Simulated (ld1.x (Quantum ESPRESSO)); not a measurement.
**A PAW potential for arsenic, from input to tests**

Aim: build the potential from the settings below, then test how well it stands in for the atom: other configurations, scattering, ghost states and the plane-wave cutoff that it needs.

Program: ld1.x (Quantum ESPRESSO) 7.5. Reference atom: PBE, scalar-relativistic, spherical and spin-unpolarised. All values are calculated.

## (1) The design

The settings as typed:

```
element                 : arsenic (As, Z = 33)
type                    : PAW
frozen core             : [Ar] 3d10
valence charge          : 5
reference configuration : 4s2 4p3
partial waves           : 4s (bound): rcut 1.40, rcutus 1.75 bohr; 4s channel at -0.65 Ry: rcut 1.40, rcutus 1.75 bohr; 4p (bound): rcut 1.30, rcutus 1.65 bohr; 4p channel at 1.45 Ry: rcut 1.30, rcutus 1.65 bohr; 4d channel at 0.4 Ry: rcut 1.30, rcutus 1.65 bohr; 4d channel at 0.8 Ry: rcut 1.30, rcutus 1.65 bohr
local potential         : all-electron potential smoothed inside 1.35 bohr (lloc = -1)
core correction         : Bessel-smoothed model core inside 0.75 bohr
augmentation charge     : PSQ, inside the norm-conserving radii
```

The nodes and maxima of the atom's own shells, from an earlier all-electron run, set the scale for the radii.

All-electron outer shells of the reference configuration (PBE, scalar-relativistic, ld1.x):

```tsv
shell	level (eV)	outermost node (bohr)	outermost maximum (bohr)
3p	-133.68	0.22	0.52
3d	-40.65	–	0.47
4s	-14.49	0.73	1.61
4p	-5.19	0.78	2.00
```

## (2) Generating the potential

Input file As.in:

```
 &input
   title='As', zed=33., rel=1, dft='PBE', iswitch=3,
   config='[Ar] 3d10 4s2 4p3 4d-2',
   nld=3, rlderiv=1.90, eminld=-3.0, emaxld=5.0, deld=0.02
 /
 &inputp
   pseudotype=3, lpaw=.true., tm=.true., lloc=-1, rcloc=1.35,
   nlcc=.true., new_core_ps=.true., rcore=0.75,
   which_augfun='PSQ', rmatch_augfun_nc=.true.,
   file_pseudopw='As.UPF', file_wfcaegen='ae.wfc', file_wfcncgen='nc.wfc', file_beta='beta', file_chi='chi', file_wfcusgen='us.wfc'
 /
6
4S  1  0   2.00   0.00  1.40  1.75  0.0
4S  1  0   0.00  -0.65  1.40  1.75  0.0
4P  2  1   3.00   0.00  1.30  1.65  0.0
4P  2  1   0.00   1.45  1.30  1.65  0.0
4D  3  2  -2.00   0.40  1.30  1.65  0.0
4D  3  2  -2.00   0.80  1.30  1.65  0.0
 &test
   configts(1)='4s2 4p3'
 /
```

On the command line:

```sh
$ ld1.x < As.in > As.out
```

The output, As.out (without the banner and most projector matrices):

```text
     Program LD1 v.7.5
     --------------------------- All-electron run ----------------------------

     As
     scalar relativistic calculation

     atomic number is 33.00
     dft =PBE   lsd =0 sic =0 latt =0  beta=0.20 tr2=1.0E-14
     Exchange-correlation= PBE
                           (   1   4   3   4   0   0   0)
     mesh =1209 r(mesh) =  99.83237 a.u. xmin = -7.00 dx = 0.01250
     1 Ry =  13.60569312 eV, c = 137.03599908

     n l     nl                  e(Ry)          e(Ha)          e(eV)
     1 0     1S 1( 2.00)      -861.3695      -430.6848    -11719.5295
     2 0     2S 1( 2.00)      -109.2749       -54.6374     -1486.7602
     2 1     2P 1( 6.00)       -95.8167       -47.9084     -1303.6530
     3 0     3S 1( 2.00)       -13.9872        -6.9936      -190.3057
     3 1     3P 1( 6.00)        -9.8251        -4.9126      -133.6776
     3 2     3D 1(10.00)        -2.9874        -1.4937       -40.6457
     4 0     4S 1( 2.00)        -1.0653        -0.5326       -14.4939
     4 1     4P 1( 3.00)        -0.3818        -0.1909        -5.1949

     final scf error:  5.2E-15 reached in  40 iterations

     Etot =   -4521.616832 Ry,   -2260.808416 Ha,  -61519.731037 eV

     Ekin =    4608.673546 Ry,    2304.336773 Ha,   62704.197967 eV
     Encl =  -10898.739009 Ry,   -5449.369505 Ha, -148284.898385 eV
     Eh   =    1935.664236 Ry,     967.832118 Ha,   26336.053587 eV
     Exc  =    -167.215605 Ry,     -83.607802 Ha,   -2275.084206 eV

     normalization and overlap integrals

     s(1S/1S) =  1.000000  <r> =   0.0455  <r2> =    0.0028  r(max) =   0.0296
     s(2S/2S) =  1.000000  <r> =   0.2028  <r2> =    0.0485  r(max) =   0.1701
     s(2P/2P) =  1.000000  <r> =   0.1772  <r2> =    0.0385  r(max) =   0.1358
     s(3S/3S) =  1.000000  <r> =   0.5983  <r2> =    0.4125  r(max) =   0.5239
     s(3P/3P) =  1.000000  <r> =   0.6172  <r2> =    0.4477  r(max) =   0.5239
     s(3D/3D) =  1.000000  <r> =   0.6783  <r2> =    0.5823  r(max) =   0.4740
     s(4S/4S) =  1.000000  <r> =   1.9394  <r2> =    4.3371  r(max) =   1.6136
     s(4P/4P) =  1.000000  <r> =   2.5548  <r2> =    7.7624  r(max) =   1.9957

     ------------------------ End of All-electron run ------------------------

     --------------------- Generating PAW atomic setup --------------------

      Generating local potential from pseudized AE potential:
      Matching radius rcloc =   1.3500

      Local pseudo, rcloc= 1.355 Estimated cut-off energy=    13.37 Ry

      Computing core charge for nlcc:

       r > 0.75 : true rho core
      Core charge pseudized with two Bessel functions
      Integrated core pseudo-charge :  20.99
      Wfc-us  4S rcutus= 1.739  Estimated cut-off energy=    15.06 Ry
      Wfc-us  4S rcutus= 1.739  Estimated cut-off energy=    15.75 Ry
      Wfc-us  4P rcutus= 1.654  Estimated cut-off energy=    26.43 Ry
      Wfc-us  4P rcutus= 1.654  Estimated cut-off energy=    29.19 Ry
      Wfc-us  4D rcutus= 1.654  Estimated cut-off energy=    37.18 Ry
      Wfc-us  4D rcutus= 1.654  Estimated cut-off energy=    37.62 Ry

     Required augmentation: PSQ   radius:    1.750000

     Q pseudized with Bessel functions
     Expected ecutrho=     231.5689 due to l1=  2   l2=  2

     Estimated PAW energy = -175.649461 Ryd

     The PAW screened D coefficients
     2.40214     1.88293     0.00000     0.00000     0.00000     0.00000
     1.88293     1.47633     0.00000     0.00000     0.00000     0.00000
     0.00000     0.00000     0.46597     0.61507     0.00000     0.00000
     0.00000     0.00000     0.61507     0.81220     0.00000     0.00000
     0.00000     0.00000     0.00000     0.00000     0.30393     0.32674
     0.00000     0.00000     0.00000     0.00000     0.32674     0.34709

     The PAW descreened D coefficients (US)
     1.17641     0.90366     0.00000     0.00000     0.00000     0.00000
     0.90366     0.69423     0.00000     0.00000     0.00000     0.00000
     0.00000     0.00000     0.57577     0.68573     0.00000     0.00000
     0.00000     0.00000     0.68573     0.81550     0.00000     0.00000
     0.00000     0.00000     0.00000     0.00000     1.75354     1.68902
     0.00000     0.00000     0.00000     0.00000     1.68902     1.62626

     ------------------- End of pseudopotential generation -------------------

     [... the all-electron block is printed once more ...]


     Computing logarithmic derivative in   1.91030
     Computing logarithmic derivative in   1.91030
     Computing the partial wave expansion
     R is outside the sphere for l=    0 j= 0.00
     R is outside the sphere for l=    0 j= 0.00
     R is outside the sphere for l=    1 j= 0.00
     R is outside the sphere for l=    1 j= 0.00
     R is outside the sphere for l=    2 j= 0.00
     R is outside the sphere for l=    2 j= 0.00

     ---------------------- Testing the pseudopotential ----------------------

     As
     scalar relativistic calculation

     atomic number is 33.00   valence charge is  5.00
     dft = SLA  PW   PBX  PBC   lsd =0 sic =0 latt =0  beta=0.20 tr2=1.0E-14
     mesh =1209 r(mesh) =  99.83237 xmin = -7.00 dx = 0.01250

     n l     nl             e AE (Ry)        e PS (Ry)    De AE-PS (Ry)
     1 0     4S   1( 2.00)       -1.06528       -1.06529        0.00001
     2 1     4P   1( 3.00)       -0.38182       -0.38182        0.00000

     eps = 1.9E-15  iter =  3

     Etot =   -4521.616832 Ry,   -2260.808416 Ha,  -61519.731037 eV
     Etotps =  -175.649473 Ry,     -87.824737 Ha,   -2389.832828 eV

     Ekin =      22.638395 Ry,      11.319198 Ha,     308.011058 eV
     Encl =     -40.939124 Ry,     -20.469562 Ha,    -557.005161 eV
     Ehrt =       9.866858 Ry,       4.933429 Ha,     134.245440 eV
     Ecxc =    -167.215602 Ry,     -83.607801 Ha,   -2275.084165 eV
     (Ecc =     -64.856349 Ry,     -32.428175 Ha,    -882.415585 eV)

     ---------------------- End of pseudopotential test ----------------------
```

Wall time 1.5 s (1 thread of Neoverse-V2, shared host). (Generation and the later configuration tests together.)

Partial waves on a coarse radial grid (AE all-electron, PS pseudo):

| r (bohr) | 4p AE | 4p PS |
| --- | --- | --- |
| 0.088 | 0.1641 | 0.0034 |
| 0.175 | 0.0873 | 0.0135 |
| 0.262 | -0.0972 | 0.0301 |
| 0.350 | -0.2328 | 0.0531 |
| 0.438 | -0.2805 | 0.0818 |
| 0.525 | -0.2562 | 0.1153 |
| 0.612 | -0.1865 | 0.1532 |
| 0.700 | -0.0916 | 0.1952 |
| 0.788 | 0.0124 | 0.2400 |
| 0.875 | 0.1148 | 0.2863 |
| 0.962 | 0.2110 | 0.3335 |
| 1.050 | 0.2993 | 0.3813 |
| 1.138 | 0.3771 | 0.4281 |
| 1.225 | 0.4434 | 0.4725 |
| 1.312 | 0.4995 | 0.5141 |
| 1.400 | 0.5466 | 0.5525 |
| 1.487 | 0.5842 | 0.5859 |
| 1.575 | 0.6142 | 0.6144 |
| 1.662 | 0.6365 | 0.6365 |
| 1.750 | 0.6525 | 0.6525 |
| 1.838 | 0.6628 | 0.6628 |
| 1.925 | 0.6679 | 0.6679 |
| 2.012 | 0.6686 | 0.6686 |
| 2.100 | 0.6657 | 0.6657 |
| 2.188 | 0.6594 | 0.6594 |
| 2.275 | 0.6506 | 0.6506 |

(Part 1 of 2 ends here.)
